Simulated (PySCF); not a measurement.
# C6H6N2S: a tour of settings

Which settings matter for C6H6N2S (`CC(=S)c1ncccn1`)?

Programs: PySCF 2.14.0, with density-fitted response routines of our own. Each step states its level of theory. These are calculated values for one molecule in the gas phase, unless marked as measured. Atoms are numbered from 0 throughout.

## 1. The molecule as given

15 atoms, charge 0, multiplicity 1; geometry from: GFN2-xTB.

Bonds of the start (Å): C0–C1 1.49, C1–S2 1.63, C1–C3 1.46, C3–N4 1.33, N4–C5 1.32, C5–C6 1.39, C6–C7 1.39, C7–N8 1.32, N8–C3 1.33, C0–H9 1.09, C0–H10 1.09, C0–H11 1.09, C5–H12 1.08, C6–H13 1.08, C7–H14 1.08.

## 2. Excited states and response: OLYP/6-311G**

What the job is given:

```
{"job": {"kind": "uv", "xc": "OLYP", "basis": "6-311G**", "nstates": 25, "ntriplets": 5, "tda": true}, "charge": 0, "multiplicity": 1}
C      2.515230     0.398808    -0.346056
C      1.560213    -0.730166    -0.200912
S      2.037110    -2.286742    -0.240992
C      0.150857    -0.386840    -0.016408
N     -0.725742    -1.377328     0.118074
C     -1.990914    -1.052250     0.283383
C     -2.416187     0.270751     0.318670
C     -1.423853     1.231060     0.170520
N     -0.155186     0.911837     0.005065
H      3.528233     0.027928    -0.474925
H      2.230797     1.013845    -1.199675
H      2.461776     1.040611     0.533126
H     -2.680228    -1.879956     0.390594
H     -3.451610     0.535166     0.452752
H     -1.644910     2.291266     0.184873
```

Method: TDA OLYP/6-311G**, vertical, gas phase, core orbitals frozen in the response.

The run is started by

```console
$ OMP_NUM_THREADS=1 python probes_run.py task.json out
```

One launch serves the whole session: the jobs run in the order shown.

The program printed:

```text
coarse grid: 13984 points
cycle   1  E = -739.8560197778  dE =  1.364e+00  |g| = 5.308e-01  |ddm| = 3.628e+00
cycle   2  E = -739.7576270680  dE =  9.839e-02  |g| = 8.370e-01  |ddm| = 1.492e+00
cycle   3  E = -739.9133071019  dE = -1.557e-01  |g| = 2.415e-01  |ddm| = 8.900e-01
cycle   4  E = -739.9235493128  dE = -1.024e-02  |g| = 1.346e-01  |ddm| = 3.933e-01
cycle   5  E = -739.9282322425  dE = -4.683e-03  |g| = 5.184e-02  |ddm| = 1.942e-01
cycle   6  E = -739.9289129958  dE = -6.808e-04  |g| = 9.237e-03  |ddm| = 5.028e-02
cycle   7  E = -739.9289247420  dE = -1.175e-05  |g| = 5.756e-03  |ddm| = 1.461e-02
cycle   8  E = -739.9289331840  dE = -8.442e-06  |g| = 1.675e-03  |ddm| = 6.503e-03
final grid: 133216 points
cycle   9  E = -739.9041701848  dE = -1.160e-04  |g| = 1.443e-02  |ddm| = 6.639e-02
cycle  10  E = -739.9036209814  dE =  5.492e-04  |g| = 4.449e-02  |ddm| = 6.410e-02
cycle  11  E = -739.9042256828  dE = -6.047e-04  |g| = 5.218e-03  |ddm| = 5.371e-02
cycle  12  E = -739.9042319502  dE = -6.267e-06  |g| = 1.622e-03  |ddm| = 5.721e-03
cycle  13  E = -739.9042324911  dE = -5.410e-07  |g| = 7.765e-04  |ddm| = 2.001e-03
cycle  14  E = -739.9042326383  dE = -1.472e-07  |g| = 1.575e-04  |ddm| = 7.141e-04
cycle  15  E = -739.9042326458  dE = -7.556e-09  |g| = 7.472e-05  |ddm| = 2.717e-04
cycle  16  E = -739.9042326472  dE = -1.385e-09  |g| = 2.204e-05  |ddm| = 8.011e-05
cycle  17  E = -739.9042326473  dE = -1.091e-10  |g| = 9.466e-06  |ddm| = 2.610e-05
converged SCF energy = -739.9042326473

Static polarisability (au): isotropic 97.171, principal 44.917 100.063 146.533

Singlet excitations
state   eV       nm        f      main configurations
  1   1.4833    835.9   0.00003   H->L 1.00
  2   2.4907    497.8   0.00000   H-1->L 0.99
  3   2.6434    469.0   0.00012   H->L+1 0.99
  4   3.8411    322.8   0.00134   H-1->L+1 0.66, H-3->L 0.32
  5   3.9257    315.8   0.00006   H->L+2 0.98
  6   4.0748    304.3   0.00396   H-3->L 0.67, H-1->L+1 0.32
  7   4.5878    270.2   0.24555   H-2->L 0.44, H-2->L+1 0.33, H-4->L 0.14
  8   4.7145    263.0   0.23482   H-2->L+1 0.35, H-2->L 0.31, H-5->L 0.29
  9   5.0117    247.4   0.00009   H-1->L+2 0.98
 10   5.0181    247.1   0.01619   H-4->L 0.63, H-2->L+2 0.20
 11   5.1715    239.7   0.00859   H->L+3 0.95
 12   5.3346    232.4   0.12661   H-5->L 0.49, H-4->L+1 0.15, H-2->L+1 0.14
 13   5.4217    228.7   0.00267   H-6->L 0.80, H-3->L+1 0.17
 14   5.4784    226.3   0.00030   H-3->L+1 0.80, H-6->L 0.17
 15   6.0345    205.5   0.01652   H->L+4 0.95
 16   6.1728    200.9   0.00220   H-7->L 0.97
 17   6.2338    198.9   0.01522   H->L+5 0.91
 18   6.3371    195.6   0.00541   H-1->L+3 0.98
 19   6.4637    191.8   0.00418   H-4->L+1 0.50, H-5->L+2 0.16, H-2->L+2 0.13
 20   6.4950    190.9   0.00068   H-3->L+2 0.99
 21   6.5420    189.5   0.00006   H-6->L+1 0.99
 22   6.6864    185.4   0.04215   H->L+6 0.65, H->L+7 0.20
 23   6.7769    183.0   0.15106   H-2->L+2 0.24, H-8->L 0.23, H->L+6 0.10
 24   6.8576    180.8   0.00487   H->L+7 0.77, H->L+6 0.19
 25   7.0744    175.3   0.13729   H-8->L 0.58, H-5->L+1 0.17

Triplet excitations (Tamm-Dancoff, eV): 1.0941 2.2975 2.5768 2.6645 3.4865
```

It took 46 s on 1 thread of Intel Xeon Platinum 8488C, shared host; peak memory 0.72 GiB.

Frontier orbitals and where they lie:

```tsv
orbital	eV	atoms
HOMO−3	-7.30	N8 39 %, N4 29 %, C3 6 %
HOMO−2	-6.63	S2 45 %, C6 14 %, C1 14 %
HOMO−1	-5.83	N4 35 %, N8 29 %, S2 10 %
HOMO	-4.72	S2 78 %, N4 6 %
LUMO	-3.43	S2 33 %, C1 25 %, C6 11 %
LUMO+1	-2.10	C5 28 %, C7 27 %, N8 19 %
LUMO+2	-0.84	C6 21 %, C1 20 %, C3 20 %
```

With each of the 25 states as a Gaussian band of 0.4 eV half-width at 1/e, the curve within the window shown has maxima at 265 nm (ε 20,000), 180 nm (ε 12,000) L/(mol cm). Beyond the last state computed it falls off for lack of states. The curve at chosen wavelengths:

```
  nm  ε (L/mol/cm)
 168          3952
 217          2823
 267         19572
 316          1004
 366            25
 415             3
 464             5
 514             3
 563             1
 613             1
 662             1
 711             1
 761             1
 810             1
 860             1
 909             1
 958             1
1008             1
1057             1
1107             1
1156             0
1205             0
1255             0
1304             0
1354             0
1403             0
```

Ground-state properties from the same run:

```tsv
property	computed
dipole moment (D)	4.28
polarisability (Å³)	14.40
HOMO–LUMO gap (eV)	1.29
−ε(HOMO) (eV)	4.72
```

## 3. Shielding tensors: PBE0/pcSseg-1

Same as in step 2 but for these lines:

```diff
@@ -1,2 +1,2 @@
-{"job": {"kind": "uv", "xc": "OLYP", "basis": "6-311G**", "nstates": 25, "ntriplets": 5, "tda": true}, "charge": 0, "multiplicity": 1}
+{"job": {"kind": "nmr", "xc": "PBE0", "basis": "pcSseg-1", "pop": true, "scf": {"level_shift": 0.3}}, "charge": 0, "multiplicity": 1}
 C      2.515230     0.398808    -0.346056
```

Method: GIAO PBE0/pcSseg-1 NMR shielding, non-relativistic, gas phase.

The program printed:

```text
final grid: 133216 points
cycle   1  E = -739.1553187641  dE =  1.788e+00  |g| = 7.226e-01  |ddm| = 3.794e+00
cycle   2  E = -739.2277172227  dE = -7.240e-02  |g| = 6.621e-01  |ddm| = 1.637e+00
cycle   3  E = -739.3082933220  dE = -8.058e-02  |g| = 2.131e-01  |ddm| = 4.827e-01
cycle   4  E = -739.3192731147  dE = -1.098e-02  |g| = 6.541e-02  |ddm| = 3.332e-01
cycle   5  E = -739.3203948217  dE = -1.122e-03  |g| = 1.458e-02  |ddm| = 1.328e-01
cycle   6  E = -739.3204636593  dE = -6.884e-05  |g| = 4.231e-03  |ddm| = 4.415e-02
cycle   7  E = -739.3204724512  dE = -8.792e-06  |g| = 1.987e-03  |ddm| = 1.755e-02
cycle   8  E = -739.3204746035  dE = -2.152e-06  |g| = 7.563e-04  |ddm| = 6.779e-03
cycle   9  E = -739.3204751606  dE = -5.571e-07  |g| = 4.309e-04  |ddm| = 3.418e-03
cycle  10  E = -739.3204753392  dE = -1.785e-07  |g| = 2.125e-04  |ddm| = 1.738e-03
cycle  11  E = -739.3204753933  dE = -5.419e-08  |g| = 1.263e-04  |ddm| = 9.009e-04
cycle  12  E = -739.3204754112  dE = -1.782e-08  |g| = 6.550e-05  |ddm| = 4.876e-04
cycle  13  E = -739.3204754168  dE = -5.654e-09  |g| = 3.747e-05  |ddm| = 2.251e-04
cycle  14  E = -739.3204754186  dE = -1.819e-09  |g| = 2.387e-05  |ddm| = 1.067e-04
cycle  15  E = -739.3204754192  dE = -5.987e-10  |g| = 1.457e-05  |ddm| = 6.809e-05
level shift removed, Fock matrix diagonalised once more
converged SCF energy = -739.3204754192

GIAO shielding tensors (ppm)
atom      isotropic    diamagn.    paramagn.     s11        s22        s33       span
  0 C      142.801     245.083    -102.282    117.009    133.244    178.151     61.142
  1 C      -76.144     259.074    -335.218   -249.250   -105.739    126.557    375.807
  2 S     -885.413    1055.665   -1941.078  -2898.085   -446.094    687.941   3586.026
  3 C       31.418     255.615    -224.198    -74.129     44.959    123.424    197.553
  4 N      -78.413     331.048    -409.460   -400.192   -131.879    296.833    697.025
  5 C       23.324     249.500    -226.176    -90.440     12.265    148.146    238.585
  6 C       59.586     261.541    -201.955    -60.601     60.870    178.490    239.091
  7 C       23.427     249.682    -226.255    -91.109     12.972    148.420    239.529
  8 N      -51.623     334.567    -386.190   -322.468   -125.700    293.299    615.768
  9 H       28.048      28.119      -0.071     23.971     28.708     31.464      7.493
 10 H       27.788      28.451      -0.664     23.845     28.297     31.221      7.376
 11 H       27.786      28.463      -0.677     23.841     28.306     31.212      7.371
 12 H       22.425      29.480      -7.055     18.310     22.236     26.727      8.417
 13 H       24.374      30.541      -6.167     22.719     22.777     27.626      4.907
 14 H       22.579      30.444      -7.865     18.524     22.561     26.651      8.127
```

Run time: 47 s. Hardware: 1 thread of Intel Xeon Platinum 8488C, shared host; peak memory 0.9 GiB.

The references, computed at this level on geometries of the same kind, shield at (ppm): 1H TMS 31.72, 13C TMS 186.9, 15N NH3 267.7, 33S CS2 504. Their shielding less the atom's gives the shift. The references are single molecules in the gas phase, so shifts against H2O, NH3, PH3, H3PO4 or CFCl3 are not on the usual liquid scales and can be off by tens of ppm. Atoms listed in one row are averaged.

```tsv
atoms	environment	σ (ppm)	δ (ppm)	δ scaled to CDCl3
C1	thiocarbonyl carbon	-76.1	263.1	250.4
C5, C7	aromatic CH next to a ring nitrogen	23.4	163.5	157.7
C3	substituted aromatic carbon next to a ring nitrogen	31.4	155.5	149.9
C6	aromatic CH	59.6	127.3	122.4
C0	methyl carbon	142.8	44.1	41.1
H12, H14	hydrogen on an aromatic CH next to a ring nitrogen	22.50	9.22	8.79
H13	hydrogen on an aromatic CH	24.37	7.34	7.03
H9, H10, H11	hydrogen on a methyl carbon	27.87	3.84	3.73
S2	thione sulfur	-885	1389	–
N4, N8	pyridine-type ring nitrogen	-65.0	332.7	–
```

The scaled column applies a straight-line fit of computed shieldings to shifts measured in CDCl3, with any fitted terms for Cl, Br or S neighbours (root-mean-square error 0.16 ppm for H, 1.9 ppm for C).

The run also stored atomic charges by several schemes (e):

```tsv
atoms	Mulliken	IAO	Hirshfeld	ESP fit
C0	-0.09	-0.43	-0.13	-0.28
C1	-0.45	-0.05	0.04	-0.15
S2	0.03	-0.02	-0.10	-0.14
C3	0.48	0.22	0.11	1.24
N4, N8	-0.43	-0.28	-0.14	-0.92
C5, C7	0.19	0.02	0.04	0.65
C6	-0.22	-0.20	-0.05	-0.83
```

Mayer bond orders: C0–C1 1.06, C1–S2 1.94, C1–C3 0.90, C3–N4 1.45, N4–C5 1.51, C5–C6 1.37, C6–C7 1.39, C7–N8 1.50, N8–C3 1.42.

Ring of atoms C3, N4, C5, C6, C7, N8: NICS(0) -5.6, NICS(1) -10.6, NICS(1)zz -25.8 ppm (means of both faces).

## 4. Ultraviolet spectrum: PBE0/def2-SVPD

Same as in step 3 but for these lines:

```diff
@@ -1,2 +1,2 @@
-{"job": {"kind": "nmr", "xc": "PBE0", "basis": "pcSseg-1", "pop": true, "scf": {"level_shift": 0.3}}, "charge": 0, "multiplicity": 1}
+{"job": {"kind": "uv", "xc": "PBE0", "basis": "def2-SVPD", "nstates": 12, "ntriplets": 5, "tda": true}, "charge": 0, "multiplicity": 1}
 C      2.515230     0.398808    -0.346056
```

With the program's defaults for keys left out, this is: TDA PBE0/def2-SVPD, vertical, gas phase, core orbitals frozen in the response.

The program printed:

```text
coarse grid: 13984 points
cycle   1  E = -738.8961975628  dE =  1.599e+00  |g| = 4.463e-01  |ddm| = 8.495e+00
cycle   2  E = -738.8290563536  dE =  6.714e-02  |g| = 7.004e-01  |ddm| = 2.933e+00
cycle   3  E = -738.9471391282  dE = -1.181e-01  |g| = 1.475e-01  |ddm| = 1.865e+00
cycle   4  E = -738.9521230104  dE = -4.984e-03  |g| = 6.365e-02  |ddm| = 4.970e-01
cycle   5  E = -738.9531020694  dE = -9.791e-04  |g| = 2.105e-02  |ddm| = 1.687e-01
cycle   6  E = -738.9531998434  dE = -9.777e-05  |g| = 5.245e-03  |ddm| = 6.275e-02
cycle   7  E = -738.9532066718  dE = -6.828e-06  |g| = 1.624e-03  |ddm| = 1.604e-02
final grid: 133216 points
cycle   8  E = -739.0311434949  dE = -2.634e-05  |g| = 1.085e-02  |ddm| = 1.691e-01
cycle   9  E = -739.0310625351  dE =  8.096e-05  |g| = 1.955e-02  |ddm| = 6.151e-02
cycle  10  E = -739.0311753850  dE = -1.128e-04  |g| = 3.100e-03  |ddm| = 4.414e-02
cycle  11  E = -739.0311778608  dE = -2.476e-06  |g| = 4.745e-04  |ddm| = 7.414e-03
cycle  12  E = -739.0311779154  dE = -5.459e-08  |g| = 2.069e-04  |ddm| = 1.346e-03
cycle  13  E = -739.0311779255  dE = -1.013e-08  |g| = 7.232e-05  |ddm| = 4.975e-04
cycle  14  E = -739.0311779267  dE = -1.135e-09  |g| = 2.048e-05  |ddm| = 2.091e-04
cycle  15  E = -739.0311779268  dE = -1.230e-10  |g| = 5.322e-06  |ddm| = 6.547e-05
converged SCF energy = -739.0311779268

Static polarisability (au): isotropic 106.818, principal 61.915 107.455 151.083

Singlet excitations
state   eV       nm        f      main configurations
  1   1.7257    718.5   0.00005   H->L 0.99
  2   3.3230    373.1   0.00002   H-1->L 0.98
  3   3.6320    341.4   0.00050   H->L+1 0.94
  4   4.5074    275.1   0.00508   H-1->L+1 0.93
  5   4.8221    257.1   0.00019   H-3->L 0.60, H->L+2 0.38
  6   4.8575    255.2   0.00071   H->L+2 0.59, H-3->L 0.38
  7   4.8657    254.8   0.54646   H-2->L 0.89
  8   5.2311    237.0   0.03178   H-2->L+1 0.62, H-5->L 0.31
  9   5.7061    217.3   0.02121   H-4->L 0.79, H-2->L+2 0.11
 10   5.8218    213.0   0.02875   H->L+3 0.84, H->L+4 0.12
 11   5.8934    210.4   0.00190   H-6->L 0.42, H-3->L+1 0.30, H-1->L+2 0.25
 12   5.9223    209.4   0.00120   H-6->L 0.55, H-3->L+1 0.25, H-1->L+2 0.18

Triplet excitations (Tamm-Dancoff, eV): 1.2337 2.5619 3.0194 3.3756 4.1041
```

Run time: 52 s. Hardware: 1 thread of Intel Xeon Platinum 8488C, shared host; peak memory 1.1 GiB.

This run: HOMO -6.19 eV, LUMO -2.93 eV; lowest singlet 1.73 eV.

## 5. NMR shieldings: PBE0/pcseg-1

Same as in step 4 but for these lines:

```diff
@@ -1,2 +1,2 @@
-{"job": {"kind": "uv", "xc": "PBE0", "basis": "def2-SVPD", "nstates": 12, "ntriplets": 5, "tda": true}, "charge": 0, "multiplicity": 1}
+{"job": {"kind": "nmr", "xc": "PBE0", "basis": "pcseg-1", "pop": true, "scf": {"damp": 0.2}}, "charge": 0, "multiplicity": 1}
 C      2.515230     0.398808    -0.346056
```

Level: GIAO PBE0/pcseg-1 NMR shielding, non-relativistic, gas phase.

The program printed:

```text
damping 0.20 in the first 6 cycles
final grid: 133216 points
cycle   1  E = -739.2359136306  dE =  1.689e+00  |g| = 4.399e-01  |ddm| = 4.485e+00
cycle   2  E = -739.2227887986  dE =  1.312e-02  |g| = 5.141e-01  |ddm| = 1.290e+00
cycle   3  E = -739.1632420383  dE =  5.955e-02  |g| = 6.740e-01  |ddm| = 1.670e+00
cycle   4  E = -738.9823820762  dE =  1.809e-01  |g| = 1.067e+00  |ddm| = 2.656e+00
cycle   5  E = -738.6994558636  dE =  2.829e-01  |g| = 1.402e+00  |ddm| = 3.644e+00
cycle   6  E = -735.9943847193  dE =  2.705e+00  |g| = 3.615e+00  |ddm| = 1.169e+01
cycle   7  E = -712.3132687557  dE =  2.368e+01  |g| = 6.804e+00  |ddm| = 2.751e+01
cycle   8  E = -737.6770444625  dE = -2.536e+01  |g| = 2.344e+00  |ddm| = 2.550e+01
cycle   9  E = -738.7591865129  dE = -1.082e+00  |g| = 1.358e+00  |ddm| = 3.949e+00
cycle  10  E = -739.2623537546  dE = -5.032e-01  |g| = 3.333e-01  |ddm| = 3.379e+00
cycle  11  E = -739.2843233551  dE = -2.197e-02  |g| = 1.758e-01  |ddm| = 5.019e-01
cycle  12  E = -739.2914294295  dE = -7.106e-03  |g| = 5.661e-02  |ddm| = 2.185e-01
cycle  13  E = -739.2922221423  dE = -7.927e-04  |g| = 1.718e-02  |ddm| = 7.146e-02
cycle  14  E = -739.2922875719  dE = -6.543e-05  |g| = 7.576e-03  |ddm| = 2.181e-02
cycle  15  E = -739.2922986571  dE = -1.109e-05  |g| = 3.150e-03  |ddm| = 9.034e-03
cycle  16  E = -739.2923013083  dE = -2.651e-06  |g| = 7.295e-04  |ddm| = 5.737e-03
cycle  17  E = -739.2923014124  dE = -1.041e-07  |g| = 3.489e-04  |ddm| = 1.076e-03
cycle  18  E = -739.2923014471  dE = -3.468e-08  |g| = 4.556e-05  |ddm| = 5.637e-04
cycle  19  E = -739.2923014474  dE = -3.142e-10  |g| = 3.162e-05  |ddm| = 7.827e-05
converged SCF energy = -739.2923014474

GIAO shielding tensors (ppm)
atom      isotropic    diamagn.    paramagn.     s11        s22        s33       span
  0 C      152.691     246.100     -93.409    128.466    142.162    187.447     58.981
  1 C      -67.680     253.210    -320.890   -238.189    -98.329    133.478    371.667
  2 S     -887.351    1057.426   -1944.777  -2939.761   -426.117    703.825   3643.586
  3 C       40.141     256.437    -216.296    -60.884     48.757    132.550    193.435
  4 N      -58.803     331.590    -390.393   -371.491   -108.716    303.798    675.289
  5 C       34.455     249.913    -215.458    -76.312     20.530    159.148    235.460
  6 C       69.557     261.612    -192.056    -48.071     69.382    187.359    235.430
  7 C       34.832     250.004    -215.172    -76.583     21.372    159.707    236.290
  8 N      -32.275     334.782    -367.057   -295.784   -101.504    300.465    596.249
  9 H       28.160      27.997       0.163     24.151     28.858     31.472      7.321
 10 H       27.897      28.435      -0.538     24.000     28.335     31.357      7.357
 11 H       27.896      28.447      -0.552     23.996     28.344     31.347      7.352
 12 H       22.576      29.486      -6.910     18.455     22.416     26.856      8.401
 13 H       24.577      30.626      -6.049     22.907     22.956     27.869      4.962
 14 H       22.733      30.390      -7.656     18.683     22.763     26.753      8.070
```

Wall time 34 s (1 thread of Intel Xeon Platinum 8488C, shared host); peak memory 0.89 GiB.

This run: δ C1 264.6, C5 162.3, C3 156.8, C6 127.4, H12 9.22, H13 7.30 ppm (means over like atoms).

(Part 1 of 2 ends here.)
